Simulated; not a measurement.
# GdO (zincblende): one cell under locks on the spin, part 3 of 4

Task: run GdO (zincblende) at one cell with the spin set up in several ways. Cell and atoms stay fixed. The cell was built by placing the elements on the sites of a structure type; the runs don't test whether it is the stable form.

DFT PBEsol+U (U_eff = 8 eV on Gd f), plane waves, PAW, no spin–orbit coupling unless a run says so. Earlier steps stand in the parts before.

## 4. Total moment locked, 5.25 μB per cell

File input.yaml:

```yaml
crystal:
  lattice:
    - [0.0, 2.7, 2.7]
    - [2.7, 0.0, 2.7]
    - [2.7, 2.7, 0.0]
  atoms:
    - { symbol: Gd, position: [0.0, 0.0, 0.0], spin: 5.25 }
    - { symbol: O, position: [0.25, 0.25, 0.25] }
basis:
  ecutwfc: 420
  ecutrho_ratio: 4
kpoints:
  mp_grid: { grid: [6, 6, 6] }
hamiltonian:
  xc: pbesol
  hubbard:
    sites:
      - { site: 0, l: f, u_eff: 8.0, starting_ns: [{ spin: up, occupation_matrix: s0up }, { spin: down, occupation_matrix: s0down }] }
    occupation_matrices:
      s0up:
        matrix:
          - [0.97, 0.0, 0.0, 0.0, 0.0, 0.0, 0.0]
          - [0.0, 0.97, 0.0, 0.0, 0.0, 0.0, 0.0]
          - [0.0, 0.0, 0.97, 0.0, 0.0, 0.0, 0.0]
          - [0.0, 0.0, 0.0, 0.97, 0.0, 0.0, 0.0]
          - [0.0, 0.0, 0.0, 0.0, 0.97, 0.0, 0.0]
          - [0.0, 0.0, 0.0, 0.0, 0.0, 0.97, 0.0]
          - [0.0, 0.0, 0.0, 0.0, 0.0, 0.0, 0.97]
      s0down:
        matrix:
          - [0.02, 0.0, 0.0, 0.0, 0.0, 0.0, 0.0]
          - [0.0, 0.02, 0.0, 0.0, 0.0, 0.0, 0.0]
          - [0.0, 0.0, 0.02, 0.0, 0.0, 0.0, 0.0]
          - [0.0, 0.0, 0.0, 0.02, 0.0, 0.0, 0.0]
          - [0.0, 0.0, 0.0, 0.0, 0.02, 0.0, 0.0]
          - [0.0, 0.0, 0.0, 0.0, 0.0, 0.02, 0.0]
          - [0.0, 0.0, 0.0, 0.0, 0.0, 0.0, 0.02]
    ns_hold: { iters: 8 }
scf:
  occupations: { method: gaussian, width: 0.05 }
  lower_state_search: "off"
  max_iter: 150
output:
  forces: true
  stress: true
  eigenvalues: true
  populations: true
  hubbard: { sites: [{ site: 0, l: f }] }
magnetization:
  spin_polarized: true
  initial_magnetization: 5.25
  spin_locking: { lock_magnetization: hard }
```

At this filling each channel is wholly full or empty, so no choice of orbitals remains. The typed matrices put 0.97 on the chosen orbitals and 0.02 on the others, and are held for 8 cycles. The lock stays on to the end, so the result is a constrained state.

Command:

```console
> dft run input.yaml --threads 2 --pin off --max-ram 3072MiB --backend cpu --events-out ev --progress --plain --runs-dir out
```

The program printed:

```text
Warning: output.stress: scf.convergence.dr2_threshold = 1e-7 eV (the SCF's general default) is looser than the 2e-10 eV advised for a printed stress (1e-10 eV for each atom of the cell: 2). What an SCF threshold leaves in a stress goes as its square root, and in the free energy as the threshold itself, and one threshold admits the most on a small cell: of the crystals measured, under no hybrid functional and no lock of the moments, on runs that ended without the residual-converged pass, on stresses that held no estimate of that error, the worst erred by over 100 MPa in a component at 1e-7 eV an atom and by under 5 at 1e-10. Set scf.convergence.dr2_threshold to 2e-10 eV or tighter. The threshold is an SCF's pass mark: one that does not reach it within its budget of iterations ends unconverged, or closes short of it on a stop that the run arms, and scf.convergence.dr2_threshold's page says what that costs each kind of run
Warning: RAYON_NUM_THREADS=2 ignored (pool sized by the plan → 2); use --threads N
Gd: projections on atomic orbitals take those of the free atom [Kr 4d10] 4f7 5s2 5p6 5d1 6s2, of charge +0.00 (hamiltonian.pseudopotentials.projection_atoms); the dataset's partial waves leave at most 2.5e-4 of an orbital's norm unspanned inside its sphere
O: projections on atomic orbitals take those of the free atom [He] 2s2 2p4, of charge +0.00 (hamiltonian.pseudopotentials.projection_atoms); the dataset's partial waves leave at most 1.9e-8 of an orbital's norm unspanned inside its sphere
Engine: dft, aarch64-unknown-linux-gnu
Pseudopotentials: kind: paw
Pseudopotential: Gd, paw, valence charge 18, recommended cutoff 420 eV (normal), Gd.paw
Pseudopotential: O, paw, valence charge 6, recommended cutoff 420 eV (normal), O.paw
Functional definition: PBEsol
  exchange = pbesol_x
  correlation = pbesol_c
Crystal: 2 atoms, lattice volume = 39.366 Å³
Basis set: ecut = 420 eV, 749 PW (Γ), exchange–correlation on 54×54×54 points (8 copies of the dense FFT grid, shifted against one another)
Bands: 19, of which v1, the nominal top of the filled ones, is band 12 counted from 1 (11 counted from 0)
Symmetry: 24 space group operations
Space group: F-43m (ITA 216), of the structure as read, at distance tolerance 3.4e-5 Å
Magnetic group: BNS 216.74 (UNI 1576), of the structure as read, at distance tolerance 3.4e-5 Å
k-points: 16 of 216 (time reversal used)
Non-local potential: Gd, projectors of the file, l = 0: 3, l = 1: 2, l = 2: 2, l = 3: 3
Non-local potential: O, projectors of the file, l = 0: 2, l = 1: 2, l = 2: 1
PAW form: soft (Blöchl's): semilocal exchange-correlation on the pseudo side does not see the compensation charge
PAW frozen core: Gd, regenerated for the run's functional, and the local potential with it (the file was generated under x = pbe(κ = 0.804, μ = 0.2195149727645171), c = pbe(β = 0.06672455060314922))
PAW frozen core: O, regenerated for the run's functional, and the local potential with it (the file was generated under x = pbe(κ = 0.804, μ = 0.2195149727645171), c = pbe(β = 0.06672455060314922))
PAW one-centre angular grid: Gd, 590 points (default); XC on 64 Gauss nodes
PAW one-centre angular grid: O, 110 points (default); XC on 64 Gauss nodes
Initial density: superposition of atomic densities (chi_scale 0.1, normalization cell, long waves kept (reshape's long-wave potential 0.00 eV rms))
Starting moments: Σ|m| = 5.25 μB on 1 of 2 sites
Initial wavefunctions: pseudopotential atomic-orbital guess
Functional: x = pbesol(κ = 0.804, μ = 0.12345679012345678), c = pbesol(β = 0.046)
SCF iter   1: F=—  HF=-9785.395229 eV  |F-HF|=—  |Δ(HF+E_count)|=         —  Δρ=2.99e-1 (↑2.99e-1 ↓2.43e-1)  dr2=7.24e0  dr2_m=2.53e1  M=5.250 μB ∫|m|=7.121 μB  β_m=0.30  ethr=3.10e-3  ⟨swp⟩=5.7  Hψ=2635  notcnv=0
preconditioner: auto → Kerker (q_TF=auto, 2.512 Å⁻¹)  [metal: Δε(μ)=0.013 eV  Ē_g=13.395 eV  σ=0.050 eV  W_gap=0.14  n_scr=14 (ndim 8)  ℏωp=27.8 eV  f_vac=0.000  D(μ)=8.13/eV (n_scr^D=168)]
spin=Collinear: Kerker preconditioning applied to the charge; magnetization (m = ρ↑ − ρ↓) channel mixes plain (no charge-response kernel on spin).
SCF iter   2: F=—  HF=-9786.482703 eV  |F-HF|=—  |Δ(HF+E_count)|=    1.09e0  Δρ=2.40e-1 (↑1.99e-1 ↓2.40e-1)  dr2=5.06e-1  dr2_m=1.73e1  M=5.250 μB ∫|m|=7.858 μB  β_m=0.65  ethr=3.10e-3  ⟨swp⟩=3.5  Hψ=1577  notcnv=0  defer=10
preconditioner: auto → none  [insulator: Δε(μ)=0.062 eV  Ē_g=15.016 eV  σ=0.050 eV  W_gap=0.58  n_scr=14 (ndim 8)  ℏωp=27.8 eV  f_vac=0.000  D(μ)=4.58/eV (n_scr^D=58)  ε∞_Penn≈4.4]
SCF iter   3: F=—  HF=-9840.489990 eV  |F-HF|=—  |Δ(HF+E_count)|=    5.40e1  Δρ=7.47e-1 (↑1.96e-1 ↓7.47e-1)  dr2=3.60e2  dr2_m=3.11e1  M=5.250 μB ∫|m|=5.250 μB  β_m=0.40  ethr=2.11e-3  ⟨swp⟩=4.9  Hψ=2187  notcnv=0  defer=50  recentre
SCF iter   4: F=—  HF=-9789.135190 eV  |F-HF|=—  |Δ(HF+E_count)|=    5.14e1  Δρ=4.46e-2 (↑1.34e-2 ↓4.46e-2)  dr2=5.26e-1  dr2_m=2.47e-1  M=5.250 μB ∫|m|=8.033 μB  β_m=0.40  ethr=2.11e-3  ⟨swp⟩=6.0  Hψ=2494  notcnv=0  defer=20
SCF iter   5: F=—  HF=-9789.107134 eV  |F-HF|=—  |Δ(HF+E_count)|=   2.81e-2  Δρ=2.42e-2 (↑2.42e-3 ↓2.42e-2)  dr2=2.02e-1  dr2_m=5.15e-2  M=5.250 μB ∫|m|=8.057 μB  β_m=0.56  ethr=2.11e-3  ⟨swp⟩=2.9  Hψ=1242  notcnv=0  defer=16
SCF iter   6: F=—  HF=-9789.108999 eV  |F-HF|=—  |Δ(HF+E_count)|=   1.86e-3  Δρ=1.56e-2 (↑3.81e-3 ↓1.56e-2)  dr2=1.29e-1  dr2_m=1.73e-2  M=5.250 μB ∫|m|=8.070 μB  β_m=0.78  ethr=8.40e-4  ⟨swp⟩=3.0  Hψ=1360  notcnv=0  defer=16
SCF iter   7: F=—  HF=-9789.096791 eV  |F-HF|=—  |Δ(HF+E_count)|=   1.22e-2  Δρ=3.57e-3 (↑3.57e-3 ↓2.78e-3)  dr2=1.04e-2  dr2_m=1.97e-4  M=5.250 μB ∫|m|=8.074 μB  β_m=0.67  ethr=5.37e-4  ⟨swp⟩=3.7  Hψ=1415  notcnv=0  defer=16
SCF iter   8: F=—  HF=-9789.093591 eV  |F-HF|=—  |Δ(HF+E_count)|=   3.20e-3  Δρ=3.00e-3 (↑3.71e-4 ↓3.00e-3)  dr2=3.03e-3  dr2_m=9.51e-4  M=5.250 μB ∫|m|=8.076 μB  β_m=0.84  ethr=4.33e-5  ⟨swp⟩=3.2  Hψ=1429  notcnv=0  defer=17
SCF iter   9: F=—  HF=-9789.092858 eV  |F-HF|=—  |Δ(HF+E_count)|=   7.33e-4  Δρ=8.40e-4 (↑1.64e-4 ↓8.40e-4)  dr2=2.32e-4  dr2_m=8.15e-5  M=5.250 μB ∫|m|=8.076 μB  β_m=0.84  ethr=1.26e-5  ⟨swp⟩=3.3  Hψ=1169  notcnv=0  defer=17
Mixer restart at iter 9: flushing history
SCF iter  10: F=—  HF=-9789.093457 eV  |F-HF|=—  |Δ(HF+E_count)|=         —  Δρ=3.94e-4 (↑2.10e-4 ↓3.94e-4)  dr2=6.15e-5  dr2_m=1.89e-5  M=5.250 μB ∫|m|=8.077 μB  β_m=0.84  ethr=9.68e-7  ⟨swp⟩=2.5  Hψ=861  notcnv=0  defer=17
SCF iter  11: F=—  HF=-9789.122052 eV  |F-HF|=—  |Δ(HF+E_count)|=   2.86e-2  Δρ=3.85e-4 (↑3.85e-4 ↓2.17e-4)  dr2=1.15e-4  dr2_m=5.62e-6  M=5.250 μB ∫|m|=8.077 μB  β_m=0.92  ethr=2.56e-7  ⟨swp⟩=2.8  Hψ=1205  notcnv=0  defer=17
SCF iter  12: F=—  HF=-9789.123063 eV  |F-HF|=—  |Δ(HF+E_count)|=   1.01e-3  Δρ=5.96e-4 (↑5.96e-4 ↓3.30e-4)  dr2=3.04e-4  dr2_m=8.27e-6  M=5.250 μB ∫|m|=8.077 μB  β_m=0.66  ethr=2.56e-7  ⟨swp⟩=3.3  Hψ=1445  notcnv=0  defer=17
SCF iter  13: F=—  HF=-9789.122851 eV  |F-HF|=—  |Δ(HF+E_count)|=   2.12e-4  Δρ=6.24e-5 (↑6.24e-5 ↓5.97e-5)  dr2=4.90e-6  dr2_m=9.44e-8  M=5.250 μB ∫|m|=8.077 μB  β_m=0.68  ethr=2.56e-7  ⟨swp⟩=2.6  Hψ=1211  notcnv=0  defer=17
SCF iter  14: F=—  HF=-9789.122852 eV  |F-HF|=—  |Δ(HF+E_count)|=   8.20e-7  Δρ=6.21e-5 (↑5.37e-5 ↓6.21e-5)  dr2=4.49e-6  dr2_m=3.05e-8  M=5.250 μB ∫|m|=8.077 μB  β_m=0.57  ethr=2.04e-8  ⟨swp⟩=2.4  Hψ=955  notcnv=0  defer=17
SCF iter  15: F=-9789.122851 eV  HF=-9789.122851 eV  |F-HF|=3.43e-9  |Δ(HF+E_count)|=   8.25e-7  Δρ=4.38e-6 (↑4.36e-6 ↓4.38e-6)  dr2=7.00e-9  dr2_m=4.31e-9  M=5.250 μB ∫|m|=8.077 μB  ethr=4.17e-10  ⟨swp⟩=8.4  Hψ=3632  notcnv=0
SCF 1 converged in 15 iterations: F = -9789.122851 eV  dr2 = 7.00e-9
SCF converged after 15 iterations
Stability checked in part: among states of this total moment the steps that led to this state did not find it unstable. No probe was made; neither looks for a lower state of another moment (fixed_total_moment; see scf.lower_state_search)
Magnetization: 5.2500 μB (14.6250 up, 9.3750 down)
Absolute magnetization: 8.0748 μB (∫|ρ↑−ρ↓|, with the PAW one-centre terms)
Spin contamination: 1.6840 ħ² per cell (⟨S²⟩ above its minimum at these occupations)
Per-site moments (μB) at R_I (Å): [(6.648054064276222, 0.9645357934649187), (-0.5167932486295275, 0.9645357934649187)]
Free energy (F): -9789.122851 eV
Harris-Foulkes:  -9789.122851 eV  (|F-HF|=3.43e-9)
Internal energy: -9789.117949 eV  (E = F + TS)
E sigma→0 (E₀):  -9789.120400 eV
Entropy (-TS):   -0.004902 eV (-2.451 meV/atom)
Fermi energy:    10.317108 (↑ 7.497082, ↓ 13.137134) eV
--- Per-component energies (eV) ---
  E_band       = -63.640734
  E_kinetic    = 578.527555
  E_local      = -2478.388807  (includes V_loc(G=0)·N_el)
  E_nonlocal   = 338.279513
  E_hartree    = 1005.403385
  E_xc         = -304.775775
  E_vxc        = -346.222626  (∫ρ·V_xc dr)
  E_hubbard    = 0.264927  (on-site DFT+U / exact-exchange correction)
  E_vhub       = -27.664282  (the Hubbard potential's part of the band-sum identity)
  E_paw        = -6497.496119  (= ΣΔE_a)
  E_vpaw       = -138.982730  (= ΣTr[D̂ρ^β])
  E_aug_tail   = 0.002402  (compensation charges beyond the density's cutoff)
  E_ewald      = -2431.631488
  E_core_change = 0.696459  (= ΣΔE_core)
  E_smearing   = -0.004902  (= −TS)
  E_closure    = -0.000000  (closes the sum)
  Σ components = -9789.122851   (vs F -9789.122851, Δ=0.00e0)
--- Specified on-site occupations, and those of the state reported ---
  electrons in the specified blocks: 6.9300 specified, 7.0485 found
  site 0 (l=f) ↑: largest change of an orbital's occupation 0.0291; electrons 6.7900 specified, 6.9905 found; spectral distance 0.0758
  site 0 (l=f) ↓: largest change of an orbital's occupation 0.0174; electrons 0.1400 specified, 0.0581 found; spectral distance 0.0428
--- Forces (eV/Å), atoms counted from 1 ---
  atom   1  Gd     0.00000000    -0.00000000    -0.00000000
  atom   2  O     -0.00000000     0.00000000     0.00000000
  max |Σ_I F_I| component: 1.85e-16 eV/Å
--- Stress (GPa, compression-positive) ---
       -0.185258       0.000000      -0.000000
       -0.000000      -0.185258       0.000000
       -0.000000       0.000000      -0.185258
  P = ⅓ Tr σ = -0.1853 GPa (-1.853 kbar)
--- Band table (eV; the first three rows and the last of 32) ---
  k-point 0 ↑: bands = ["-33.4522", "-10.6222", "-10.6222", "-10.6222", "-7.2260", "2.8081", "2.8081", "2.8081", "2.9508", "2.9508", "2.9508", "3.0066", "6.6370", "6.6370", "6.6370", "11.3857", "15.0259", "15.0259", "17.2495"]
  k-point 1 ↑: bands = ["-33.4434", "-10.8796", "-10.6408", "-10.6408", "-6.9856", "2.8129", "2.8219", "2.8219", "2.9309", "2.9309", "2.9515", "3.0035", "6.5725", "6.7499", "6.7499", "12.2394", "14.7625", "14.7625", "16.8039"]
  k-point 2 ↑: bands = ["-33.4255", "-11.3088", "-10.6779", "-10.6779", "-6.6061", "2.8338", "2.8338", "2.8392", "2.9110", "2.9110", "2.9529", "2.9691", "6.7645", "6.9420", "6.9420", "13.5246", "14.7571", "14.7571", "16.2543"]
  k-point 15 ↓: bands = ["-30.5481", "-10.4200", "-9.0390", "-8.9312", "-6.1335", "5.7961", "6.6096", "6.9754", "11.7266", "12.8472", "15.5327", "15.8145", "15.9798", "16.0396", "16.0578", "16.0657", "16.1005", "16.4465", "17.4226"]
Occupation matrices written to <dir>
--- Löwdin populations: 2 sites ---
  site symbol       q [e]    m [muB]
     0     Gd     17.4365     5.8896
     1      O      6.4582    -0.5606
  spilling = 0.004387 (of n_electrons = 24.000000)
--- Occupation matrices: 1 shell (run DFT+U table (all-electron-ortho-atomic); ε = 3.06e-3) ---
  Gd0 f_4F: site group Td (-43m)
  Gd0 f_4F up     Tr n = 6.9905  λ = 0.997 0.999 0.999 0.999 0.999 0.999 0.999  [7× z3 0.14 (T1 0.43) T1(0.43)]
  Gd0 f_4F dn     Tr n = 0.0581  λ = 0.003 0.003 0.003 0.005 0.005 0.005 0.036  [6× z3 0.17 (T1 0.50) T1(0.50) | xyz 1.00 (A1 1.00) A1(1.00)]
  specified occupation → Gd0 f_4F up: matrix, ‖Δ‖_F = 0.0758, Tr Δ = -0.2005, displaced = 0.1002, d_λ = 0.0758; orbital distance = 0.0000
  specified occupation → Gd0 f_4F dn: matrix, ‖Δ‖_F = 0.0428, Tr Δ = +0.0819, displaced = 0.0565, d_λ = 0.0428; orbital distance = 0.0000
  Tr n, λ and their labels are of the run-group-symmetrised matrices; stabiliser: 24 of 48 elements of G0×{1,Θ} (closed), max defect 3.9e-15 at τ = 6.5e-4
```

Run time: 3.8 s. Hardware: 2 threads of Arm Neoverse V1, shared host; peak memory 0.32 GiB.

Result: no gap, pressure -0.2 GPa, moments in spheres Gd 6.65; O -0.52 μB, largest force component 0.00 eV/Å, 24 symmetry operations imposed.

How the shells are filled (orbitals counted by the eigenvalues of the occupation matrices):

```
         shell  channel  electrons  over 0.8  0.2 to 0.8  under 0.2
Gd 4f (atom 1)       up       6.99         7           0          0
Gd 4f (atom 1)     down       0.06         0           0          7
```

(Continued in part 4 of 4.)
